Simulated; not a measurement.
## CH2BFS, SMILES FC1BS1: a ladder of methods at one geometry

Computed with an electronic-structure code through its Python package.

`ch2bfs.xyz`
```text
6

F     0.42860   -0.70450   -1.54730
C    -0.13850    0.13170   -0.55360
B     0.33610   -0.28350    0.85500
S    -1.41740   -0.58230    0.22560
H    -0.21080    1.21710   -0.76310
H     1.04400    0.15750    1.73730
```

The script, `run_methods.py`:
```python
# -*- coding: utf-8 -*-
"""One geometry of CH2BFS, method by method."""

import dft as az


def main():
    geometry = az.Crystal.molecule_from_extxyz("ch2bfs.xyz")

    model = geometry.calculation().basis(gaussian="cc-pVDZ")

    methods = ["mp2", "ccsd", "ccsd_t"]
    reports = [model.correlation(m).run().report for m in methods]
    print(f"Hartree-Fock reference {reports[0]['reference_energy_ev'] / 27.211386246:.6f} Ha")
    best = reports[-1]["free_energy_ev"] - reports[-1]["reference_energy_ev"]
    for method, each in zip(methods, reports):
        gained = each["free_energy_ev"] - each["reference_energy_ev"]
        print(f"{method:8s} total {each['free_energy_ev'] / 27.211386246:.6f} Ha  correlation {gained:9.4f} eV  ({100 * gained / best:.1f} % of the last)")


if __name__ == "__main__":
    main()
```

```console
$ python run_methods.py
Hartree-Fock reference -560.624599 Ha
mp2      total -561.155137 Ha  correlation  -14.4367 eV  (91.5 % of the last)
ccsd     total -561.186055 Ha  correlation  -15.2780 eV  (96.8 % of the last)
ccsd_t   total -561.204410 Ha  correlation  -15.7775 eV  (100.0 % of the last)
```

Notes:
- Total energies depend on the basis set; only differences at equal settings carry meaning.
- The geometry is a force-field or estimated start, not a minimum of this method, and the basis set is short of its limit. A lower total doesn't mark the better method: functionals have no common bound, and MP2 and coupled cluster aren't variational.
- Inner cores stay frozen, so this is valence correlation.
- For Al to Cl the sets with a tight d function, cc-pV(X+d)Z, are usual.
- It ran for 5.6 s on 1 thread of Arm Neoverse V2, with other jobs on the host, peak memory 0.24 GiB.
